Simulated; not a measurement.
# CH₇NSSi₂: geometry optimisation

The task: find the minimum of CH₇NSSi₂ nearest to the start.

The runs use an electronic-structure code; RKS PBE0-D4/def2-SVP.

## 1. Starting geometry

SMILES `C1N[SiH2]S[SiH2]1`, 12 atoms, charge 0, spin multiplicity 1.

Atoms are counted from 1 here; the program's logs count them from 0.

Bond lengths: C1–N2 1.470 Å, C1–Si5 1.930 Å, C1–H6 1.110 Å, C1–H7 1.113 Å, N2–Si3 1.757 Å, N2–H8 1.025 Å, Si3–S4 2.192 Å, Si3–H9 1.502 Å, Si3–H10 1.501 Å, S4–Si5 2.170 Å, Si5–H11 1.507 Å, Si5–H12 1.505 Å. Angles: N2–C1–Si5 109.2°, N2–C1–H6 110.9°, N2–C1–H7 110.1°, Si5–C1–H6 111.9°, Si5–C1–H7 108.6°, H6–C1–H7 106.0°, C1–N2–Si3 115.0°, C1–N2–H8 112.4°, Si3–N2–H8 114.1°, N2–Si3–S4 105.5°, N2–Si3–H9 108.6°, N2–Si3–H10 111.8°, S4–Si3–H9 113.3°, S4–Si3–H10 107.8°, H9–Si3–H10 109.8°, Si3–S4–Si5 92.0°, C1–Si5–S4 102.6°, C1–Si5–H11 110.8° and more.

Geometry (Å):

```xyz
12
charge 0, multiplicity 1
C     0.44744   -1.06678   -0.33038
N     0.40971   -0.56738    1.05188
Si    0.40540    1.18244    1.20988
S    -0.67102    1.92653   -0.54817
Si   -0.80484   -0.06372   -1.40273
H     0.24086   -2.15673   -0.36318
H     1.46650   -0.93383   -0.75772
H    -0.30140   -1.04014    1.61877
H    -0.25489    1.54577    2.50922
H     1.79475    1.74922    1.17081
H    -2.19900   -0.61839   -1.25870
H    -0.45641   -0.01219   -2.86569
```

## 2. Relaxation

The input, input.yaml:

```yaml
crystal:
  periodic: [false, false, false]
  atoms:
    - { symbol: C, position_ang: [0.447439, -1.066781, -0.330378] }
    - { symbol: "N", position_ang: [0.409706, -0.56738, 1.05188] }
    - { symbol: Si, position_ang: [0.405402, 1.182438, 1.209883] }
    - { symbol: S, position_ang: [-0.671023, 1.926525, -0.548171] }
    - { symbol: Si, position_ang: [-0.804839, -0.063722, -1.402726] }
    - { symbol: H, position_ang: [0.240856, -2.156731, -0.36318] }
    - { symbol: H, position_ang: [1.4665, -0.933832, -0.757722] }
    - { symbol: H, position_ang: [-0.301397, -1.040137, 1.618765] }
    - { symbol: H, position_ang: [-0.254886, 1.545774, 2.509223] }
    - { symbol: H, position_ang: [1.794754, 1.74922, 1.170814] }
    - { symbol: H, position_ang: [-2.199004, -0.618386, -1.258702] }
    - { symbol: H, position_ang: [-0.456406, -0.012188, -2.865687] }
basis:
  gaussian: { orbitals: def2-SVP }
hamiltonian:
  xc: pbe0
  dispersion: d4
output:
  forces: true
relax:
  f_tol: 0.003
  max_steps: 120
```

The run is started by

```bash
$ dft run input.yaml --threads 1 --pin off --max-ram 2560MiB --backend cpu --events-out ev --progress --plain --runs-dir out
```

The program printed:

```text
Warning: RAYON_NUM_THREADS=1 ignored (pool sized by the plan → 1); use --threads N
The last accepted step is kept in <dir> (removed where the run ends without a failure and the disk answers)
Engine: dft, aarch64-unknown-linux-gnu
Functional definition: PBE0
  parameter a = 0.25
  parameter kappa = 0.804
  parameter beta = 0.06672455060314922
  exchange = (1 - a)*pbe_x(kappa = kappa, mu = beta*pi^2/3) + a*exact_x
  correlation = pbe_c(beta = beta)
1234 factors; integrals over basis functions are off by at most 4.1e-4 eV
mean field evaluation 1: about -29204.8267 eV, gradient 4.7e1 eV
mean field evaluation 2: about -29196.7415 eV, gradient 7.4e1 eV
mean field evaluation 4: about -29209.7991 eV, gradient 3.4e0 eV
mean field evaluation 8: about -29209.8421 eV, gradient 1.4e-1 eV
mean field evaluation 16: about -29209.8422 eV, gradient 7.3e-5 eV
mean field -29209.84216263 eV, -1073.4419003346 hartree, gradient 7.3e-5 eV, S^2 0.000000; 0 other end points of the search recorded, 0 dependent functions left out
the calculation of the forces begins
reference -29209.84219145 eV, -1073.4419013935 hartree; 32, 32 occupied and 85, 85 virtual orbitals, 1234 factors
relax step   1: F+E_penalty+E_count = -29210.15750168 eV  Δ(F+E_penalty+E_count) = +0.000e0 eV  max|allowed force component| = 3.127e-1 eV/Å  Δτ_max = 0.0000 Å  (25 SCF iters, accepted)
these checks for a lower state are left out or cut short: starts, cluster_reference, orbital_swaps, neighbouring_geometries, increment
1234 factors; integrals over basis functions are off by at most 3.9e-4 eV
mean field -29209.85920988 eV, -1073.4425268093 hartree, gradient 5.5e-5 eV, S^2 0.000000; 0 other end points of the search recorded, 0 dependent functions left out
the calculation of the forces begins
reference -29209.85923862 eV, -1073.4425278656 hartree; 32, 32 occupied and 85, 85 virtual orbitals, 1234 factors
relax step   2: F+E_penalty+E_count = -29210.17569919 eV  Δ(F+E_penalty+E_count) = -1.820e-2 eV  max|allowed force component| = 1.679e-1 eV/Å  Δτ_max = 0.0210 Å  (25 SCF iters, accepted)
these checks for a lower state are left out or cut short: starts, cluster_reference, orbital_swaps, neighbouring_geometries, increment
1234 factors; integrals over basis functions are off by at most 3.9e-4 eV
mean field -29209.86092290 eV, -1073.4425897619 hartree, gradient 5.6e-5 eV, S^2 0.000000; 0 other end points of the search recorded, 0 dependent functions left out
the calculation of the forces begins
reference -29209.86095160 eV, -1073.4425908163 hartree; 32, 32 occupied and 85, 85 virtual orbitals, 1234 factors
relax step   3: F+E_penalty+E_count = -29210.17776939 eV  Δ(F+E_penalty+E_count) = -2.070e-3 eV  max|allowed force component| = 7.115e-2 eV/Å  Δτ_max = 0.0181 Å  (27 SCF iters, accepted)
[... from here on, the SCF cycles and remarks between the steps are left out ...]
relax step   4: F+E_penalty+E_count = -29210.17789996 eV  Δ(F+E_penalty+E_count) = -1.306e-4 eV  max|allowed force component| = 1.996e-1 eV/Å  Δτ_max = 0.0291 Å  (26 SCF iters, accepted)
relax step   5: F+E_penalty+E_count = -29210.17938368 eV  Δ(F+E_penalty+E_count) = -1.484e-3 eV  max|allowed force component| = 5.401e-2 eV/Å  Δτ_max = 0.0082 Å  (23 SCF iters, accepted)
relax step   6: F+E_penalty+E_count = -29210.18013873 eV  Δ(F+E_penalty+E_count) = -7.550e-4 eV  max|allowed force component| = 2.150e-2 eV/Å  Δτ_max = 0.0383 Å  (24 SCF iters, accepted)
relax step   7: F+E_penalty+E_count = -29210.18050970 eV  Δ(F+E_penalty+E_count) = -3.710e-4 eV  max|allowed force component| = 6.864e-2 eV/Å  Δτ_max = 0.0434 Å  (26 SCF iters, accepted)
relax step   8: F+E_penalty+E_count = -29210.18072504 eV  Δ(F+E_penalty+E_count) = -2.153e-4 eV  max|allowed force component| = 6.059e-2 eV/Å  Δτ_max = 0.0130 Å  (23 SCF iters, accepted)
relax step   9: F+E_penalty+E_count = -29210.18100952 eV  Δ(F+E_penalty+E_count) = -2.845e-4 eV  max|allowed force component| = 1.585e-2 eV/Å  Δτ_max = 0.0289 Å  (25 SCF iters, accepted)
relax step  10: F+E_penalty+E_count = -29210.18115757 eV  Δ(F+E_penalty+E_count) = -1.481e-4 eV  max|allowed force component| = 2.243e-2 eV/Å  Δτ_max = 0.0371 Å  (26 SCF iters, accepted)
relax step  11: F+E_penalty+E_count = -29210.18119984 eV  Δ(F+E_penalty+E_count) = -4.227e-5 eV  max|allowed force component| = 7.422e-2 eV/Å  Δτ_max = 0.0454 Å  (26 SCF iters, accepted)
relax step  12: F+E_penalty+E_count = -29210.18131241 eV  Δ(F+E_penalty+E_count) = -1.126e-4 eV  max|allowed force component| = 4.974e-2 eV/Å  Δτ_max = 0.0070 Å  (24 SCF iters, accepted)
relax step  13: F+E_penalty+E_count = -29210.18151893 eV  Δ(F+E_penalty+E_count) = -2.065e-4 eV  max|allowed force component| = 3.056e-2 eV/Å  Δτ_max = 0.0177 Å  (25 SCF iters, accepted)
relax step  14: F+E_penalty+E_count = -29210.17604534 eV  Δ(F+E_penalty+E_count) = +5.474e-3 eV  max|allowed force component| = 6.895e-1 eV/Å  Δτ_max = 0.1997 Å  (28 SCF iters, rejected (line search))
relax step  15: F+E_penalty+E_count = -29210.18225703 eV  Δ(F+E_penalty+E_count) = -7.381e-4 eV  max|allowed force component| = 1.929e-2 eV/Å  Δτ_max = 0.0515 Å  (25 SCF iters, accepted)
relax step  16: F+E_penalty+E_count = -29210.18350587 eV  Δ(F+E_penalty+E_count) = -1.249e-3 eV  max|allowed force component| = 2.466e-1 eV/Å  Δτ_max = 0.0992 Å  (26 SCF iters, accepted)
relax step  17: F+E_penalty+E_count = -29210.18388056 eV  Δ(F+E_penalty+E_count) = -3.747e-4 eV  max|allowed force component| = 3.980e-1 eV/Å  Δτ_max = 0.0481 Å  (25 SCF iters, accepted)
relax step  18: F+E_penalty+E_count = -29210.19404430 eV  Δ(F+E_penalty+E_count) = -1.016e-2 eV  max|allowed force component| = 2.096e-1 eV/Å  Δτ_max = 0.2000 Å  (28 SCF iters, accepted)
relax step  19: F+E_penalty+E_count = -29210.16671866 eV  Δ(F+E_penalty+E_count) = +2.733e-2 eV  max|allowed force component| = 3.640e-1 eV/Å  Δτ_max = 0.1999 Å  (28 SCF iters, rejected (line search))
relax step  20: F+E_penalty+E_count = -29210.20737610 eV  Δ(F+E_penalty+E_count) = -1.333e-2 eV  max|allowed force component| = 1.389e-1 eV/Å  Δτ_max = 0.0999 Å  (25 SCF iters, accepted)
relax step  21: F+E_penalty+E_count = -29210.21078844 eV  Δ(F+E_penalty+E_count) = -3.412e-3 eV  max|allowed force component| = 6.926e-2 eV/Å  Δτ_max = 0.0836 Å  (25 SCF iters, accepted)
relax step  22: F+E_penalty+E_count = -29210.21187351 eV  Δ(F+E_penalty+E_count) = -1.085e-3 eV  max|allowed force component| = 9.377e-2 eV/Å  Δτ_max = 0.0196 Å  (26 SCF iters, accepted)
relax step  23: F+E_penalty+E_count = -29210.21115141 eV  Δ(F+E_penalty+E_count) = +7.221e-4 eV  max|allowed force component| = 2.454e-1 eV/Å  Δτ_max = 0.0278 Å  (24 SCF iters, rejected (line search))
relax step  24: F+E_penalty+E_count = -29210.21235563 eV  Δ(F+E_penalty+E_count) = -4.821e-4 eV  max|allowed force component| = 4.552e-2 eV/Å  Δτ_max = 0.0139 Å  (24 SCF iters, accepted)
relax step  25: F+E_penalty+E_count = -29210.21253854 eV  Δ(F+E_penalty+E_count) = -1.829e-4 eV  max|allowed force component| = 5.012e-3 eV/Å  Δτ_max = 0.0127 Å  (24 SCF iters, accepted)
relax step  26: F+E_penalty+E_count = -29210.21214491 eV  Δ(F+E_penalty+E_count) = +3.936e-4 eV  max|allowed force component| = 3.765e-2 eV/Å  Δτ_max = 0.0126 Å  (22 SCF iters, rejected (line search))
relax step  27: F+E_penalty+E_count = -29210.21255657 eV  Δ(F+E_penalty+E_count) = -1.803e-5 eV  max|allowed force component| = 3.615e-3 eV/Å  Δτ_max = 0.0055 Å  (23 SCF iters, accepted)
relax step  28: F+E_penalty+E_count = -29210.21251795 eV  Δ(F+E_penalty+E_count) = +3.862e-5 eV  max|allowed force component| = 1.665e-2 eV/Å  Δτ_max = 0.0055 Å  (23 SCF iters, rejected (line search))
these checks for a lower state are left out or cut short: starts, cluster_reference, orbital_swaps, neighbouring_geometries, increment
1234 factors; integrals over basis functions are off by at most 4.6e-4 eV
mean field -29209.89692878 eV, -1073.4439129533 hartree, gradient 2.8e-5 eV, S^2 0.000000; 0 other end points of the search recorded, 0 dependent functions left out
the calculation of the forces begins
reference -29209.89695788 eV, -1073.4439140229 hartree; 32, 32 occupied and 85, 85 virtual orbitals, 1234 factors
relax step  29: F+E_penalty+E_count = -29210.21255982 eV  Δ(F+E_penalty+E_count) = -3.246e-6 eV  max|allowed force component| = 4.990e-4 eV/Å  Δτ_max = 0.0019 Å  (19 SCF iters, accepted)
1234 factors; integrals over basis functions are off by at most 4.6e-4 eV
mean field -29209.89692878 eV, -1073.4439129533 hartree, gradient 2.8e-5 eV, S^2 0.000000; 1 other end points of the search recorded, 0 dependent functions left out
the calculation of the forces begins
reference -29209.89695788 eV, -1073.4439140229 hartree; 32, 32 occupied and 85, 85 virtual orbitals, 1234 factors
Total energy: -29210.21258892 eV, -1073.4555132496 hartree
Atom 0 at     0.344645    -1.100779    -0.346490 Å, force     0.000451    -0.000389    -0.000252 eV/Å
Atom 1 at     0.300608    -0.517937     0.980808 Å, force    -0.000189     0.000314     0.000057 eV/Å
Atom 2 at     0.314933     1.199676     1.216869 Å, force     0.000133    -0.000197     0.000499 eV/Å
Atom 3 at    -0.538029     1.948734    -0.615654 Å, force    -0.000304     0.000340    -0.000017 eV/Å
Atom 4 at    -0.789335    -0.029874    -1.430465 Å, force    -0.000205    -0.000340     0.000020 eV/Å
Atom 5 at    -0.062670    -2.127091    -0.335780 Å, force    -0.000246     0.000031     0.000038 eV/Å
Atom 6 at     1.361153    -1.164442    -0.785379 Å, force    -0.000067     0.000042     0.000031 eV/Å
Atom 7 at     0.567147    -1.136811     1.739226 Å, force     0.000116    -0.000064     0.000131 eV/Å
Atom 8 at    -0.484064     1.552523     2.427692 Å, force     0.000163     0.000043    -0.000146 eV/Å
Atom 9 at     1.662764     1.834366     1.371426 Å, force    -0.000063     0.000033    -0.000155 eV/Å
Atom 10 at    -2.207934    -0.483414    -1.319629 Å, force     0.000052     0.000118    -0.000188 eV/Å
Atom 11 at    -0.392115    -0.030151    -2.868624 Å, force     0.000158     0.000067    -0.000018 eV/Å
Dipole moment:     0.183737    -0.542471     0.167003 e Å
```

It took 3.6 min on 1 thread of Arm Neoverse V1, shared host; peak memory 0.28 GiB.

Step by step: (the energy doesn't fall at every step)

```csv
step,energy from step 1 (eV),largest force component (eV/Å)
1,0.0000,0.3127
2,-0.0182,0.1679
3,-0.0203,0.0712
4,-0.0204,0.1996
5,-0.0219,0.0540
6,-0.0226,0.0215
7,-0.0230,0.0686
8,-0.0232,0.0606
9,-0.0235,0.0158
10,-0.0237,0.0224
11,-0.0237,0.0742
12,-0.0238,0.0497
13,-0.0240,0.0306
14,-0.0185,0.6895
15,-0.0248,0.0193
16,-0.0260,0.2466
17,-0.0264,0.3980
18,-0.0365,0.2096
19,-0.0092,0.3640
20,-0.0499,0.1389
21,-0.0533,0.0693
22,-0.0544,0.0938
23,-0.0536,0.2454
24,-0.0549,0.0455
25,-0.0550,0.0050
26,-0.0546,0.0377
27,-0.0551,0.0036
28,-0.0550,0.0167
29,-0.0551,0.0005
```

Distances of close pairs at the start and the end, largest changes first:

```csv
bond,before (Å),after (Å),change (Å)
Si3–S4,2.192,2.156,-0.036
C1–Si5,1.930,1.899,-0.030
N2–Si3,1.757,1.734,-0.023
C1–N2,1.470,1.450,-0.020
S4–Si5,2.170,2.155,-0.016
Si5–H11,1.507,1.493,-0.014
Si5–H12,1.505,1.492,-0.013
N2–H8,1.025,1.015,-0.010
```

## 3. Summary of results

| quantity | value |
| --- | --- |
| energy gained | 0.0551 eV |
| root mean square move | 0.310 Å |
| dipole moment | 2.87 D |

Bond lengths: C1–N2 1.450 Å, C1–Si5 1.899 Å, C1–H6 1.104 Å, C1–H7 1.109 Å, N2–Si3 1.734 Å, N2–H8 1.015 Å, Si3–S4 2.156 Å, Si3–H9 1.493 Å, Si3–H10 1.498 Å, S4–Si5 2.155 Å, Si5–H11 1.493 Å, Si5–H12 1.492 Å. Angles: N2–C1–Si5 106.1°, N2–C1–H6 110.7°, N2–C1–H7 114.4°, Si5–C1–H6 108.0°, Si5–C1–H7 110.7°, H6–C1–H7 106.8°, C1–N2–Si3 121.5°, C1–N2–H8 115.5°, Si3–N2–H8 120.0°, N2–Si3–S4 103.0°, N2–Si3–H9 109.9°, N2–Si3–H10 116.2°, S4–Si3–H9 113.3°, S4–Si3–H10 107.3°, H9–Si3–H10 107.3°, Si3–S4–Si5 92.8°, C1–Si5–S4 103.4°, C1–Si5–H11 110.7° and more. No frequencies were computed here.
